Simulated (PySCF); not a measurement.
# GeH2F (SMILES [F][GeH2]) at UCCSDT/STO-3G

What is the vertical doublet–quartet gap of GeH2F at UCCSDT/STO-3G? The job is set up through a Python script.

The calculation is run with PySCF 2.14.0.

8 further runs of the same task are left out: 2 that didn't finish, 6 set aside as unsound or not needed.

### 1 Starting point

GeH2F has 4 atoms, charge 0, and is taken as a doublet. SMILES: `[F][GeH2]`. The shape is that of a PBE0-D4/def2-TZVP optimisation.

Bond lengths: F1–Ge2 1.745 Å, Ge2–H3 1.549 Å, Ge2–H4 1.549 Å. Angles: F1–Ge2–H3 105.4°, F1–Ge2–H4 105.4°, H3–Ge2–H4 113.3°.

### 2 A single-point energy at UCCSDT/STO-3G

Contents of geometry.xyz:

```xyz
4

F      0.138200    -0.585400     1.442000
Ge     0.305700    -0.223200    -0.257100
H     -1.078800    -0.527800    -0.882000
H      0.690400     1.276000    -0.323100
```

Contents of calc.py:

```python
from pyscf import gto, cc

mol = gto.M(
    atom='geometry.xyz',
    basis='sto-3g',
    max_memory=1860,
    spin=1,
    verbose=4,
)

mf = mol.UHF()
mf.conv_tol = 1e-10
mf.kernel()
if not mf.converged:
    mf = mf.newton().run(mf.mo_coeff, mf.mo_occ)

mycc = cc.CCSDT(mf, frozen=10)
mycc.kernel()
e_tot = mycc.e_tot
print('E = %.10f Eh' % e_tot)
```

Run with:

```sh
$ OMP_NUM_THREADS=1 python calc.py
```

The log of the run:

```text
PySCF version 2.14.0

[INPUT] num. atoms = 4
[INPUT] num. electrons = 43
[INPUT] charge = 0
[INPUT] spin (= nelec alpha-beta = 2S) = 1
[INPUT] symmetry False subgroup None
[INPUT] Mole.unit = angstrom
[INPUT] Symbol           X                Y                Z      unit          X                Y                Z       unit  Magmom
[INPUT]  1 F      0.138200000000  -0.585400000000   1.442000000000 AA    0.261160150415  -1.106245673320   2.724985071623 Bohr   0.0
[INPUT]  2 Ge     0.305700000000  -0.223200000000  -0.257100000000 AA    0.577689276280  -0.421786871003  -0.485848586626 Bohr   0.0
[INPUT]  3 H     -1.078800000000  -0.527800000000  -0.882000000000 AA   -2.038636543181  -0.997397448545  -1.666738441866 Bohr   0.0
[INPUT]  4 H      0.690400000000   1.276000000000  -0.323100000000 AA    1.304666916400   2.411290534945  -0.610570510847 Bohr   0.0

[... 80 lines left out ...]
converged SCF energy = -2150.90428521367  <S^2> = 0.75272305  2S+1 = 2.0027212
[... 17 lines left out ...]
WARN: A large `blksize_v_aaa` is being used, which may cause large memory consumption
[... 3 lines left out ...]
WARN: A large `blksize_v_aab` is being used, which may cause large memory consumption
[... 7 lines left out ...]
Init t2, MP2 energy = -0.0482555780272835
[... 20 lines left out ...]
UCCSDT converged
[... 3 lines left out ...]
E = -2150.9759438763 Eh
```

Run time: 7.8 s. Hardware: 1 thread of AMD EPYC 7R43 (Zen 3), shared host; peak memory 0.11 GiB.

### 3 The quartet

Contents of calc.py:

```python
from pyscf import gto, cc

mol = gto.M(
    atom=[
    ('F', (0.138200, -0.585400, 1.442000)),
    ('Ge', (0.305700, -0.223200, -0.257100)),
    ('H', (-1.078800, -0.527800, -0.882000)),
    ('H', (0.690400, 1.276000, -0.323100)),
],
    verbose=3,
    charge=0,
    max_memory=1860,
    spin=3,
    basis='sto-3g',
)

mf = mol.UHF()
mf.conv_tol = 1e-10
mf.kernel()
if not mf.converged:
    mf = mf.newton().run(mf.mo_coeff, mf.mo_occ)

mycc = cc.CCSDT(mf, frozen=10)
mycc.kernel()
e_final = mycc.e_tot
print('Final energy', e_final)
```

Run with:

```sh
$ OMP_NUM_THREADS=1 python calc.py
```

The log of the run:

```text
WARN: HOMO -0.0369449528671384 >= LUMO -0.587198627627614

WARN: HOMO 0.168985447285626 >= LUMO 0.040459540237009

WARN: HOMO 0.0505054963883697 >= LUMO 0.0293254565689443

converged SCF energy = -2150.6236731449  <S^2> = 3.7552988  2S+1 = 4.0026485
_make_eris_incore_UCCSDT

WARN: A large `blksize_v_aaa` is being used, which may cause large memory consumption
      for storing contraction intermediates. If memory is sufficient, consider using
      `pyscf.cc.uccsdt_highm.UCCSDT` instead.

WARN: A large `blksize_v_aab` is being used, which may cause large memory consumption
      for storing contraction intermediates. If memory is sufficient, consider using
      `pyscf.cc.uccsdt_highm.UCCSDT` instead.

UCCSDT converged
E(UCCSDT) = -2150.666667199655   E_corr = -0.04299405475185925
E_corr(same-spin) = -0.00359557946024805
E_corr(oppo-spin) = -0.0393984752916112
Final energy -2150.6666671996554
```

It took 8.4 s on 1 thread of AMD EPYC 7R43 (Zen 3), shared host; peak memory 0.12 GiB.

### 4 What came out

Level: UCCSDT/STO-3G, 10 core orbitals frozen.

| quantity | value |
| --- | --- |
| doublet: total energy | -2150.97594 Eh |
| doublet: dipole moment (Hartree–Fock density) | 1.49 D |
| doublet: HOMO energy (Hartree–Fock orbitals) (highest over α and β) | -6.72 eV |
| doublet: LUMO energy (Hartree–Fock orbitals) (lowest over α and β) | 4.86 eV |
| doublet: correlation energy (10 core orbitals frozen) | -71.7 mEh |
| doublet: ⟨S²⟩ of the reference determinant | 0.753 |
| doublet: T1 diagnostic | 0.014 |
| quartet: total energy | -2150.66667 Eh |
| quartet: dipole moment (Hartree–Fock density) | 2.16 D |
| quartet: HOMO energy (Hartree–Fock orbitals) (highest over α and β) | -0.06 eV |
| quartet: LUMO energy (Hartree–Fock orbitals) (lowest over α and β) | 5.88 eV |
| quartet: correlation energy (10 core orbitals frozen) | -43.0 mEh |
| quartet: ⟨S²⟩ of the reference determinant | 3.755 |
| quartet: T1 diagnostic | 0.012 |
| vertical energy of the quartet above the doublet | 8.416 eV |

**Reading.** At this shape the quartet lies 8.42 eV (194 kcal/mol) above the doublet. In a minimal basis such a difference can be off by several eV, whatever the method. Mulliken charges (quartet) of the mean-field density run from -0.13 on H3 to +0.16 on F1; they depend strongly on the basis.
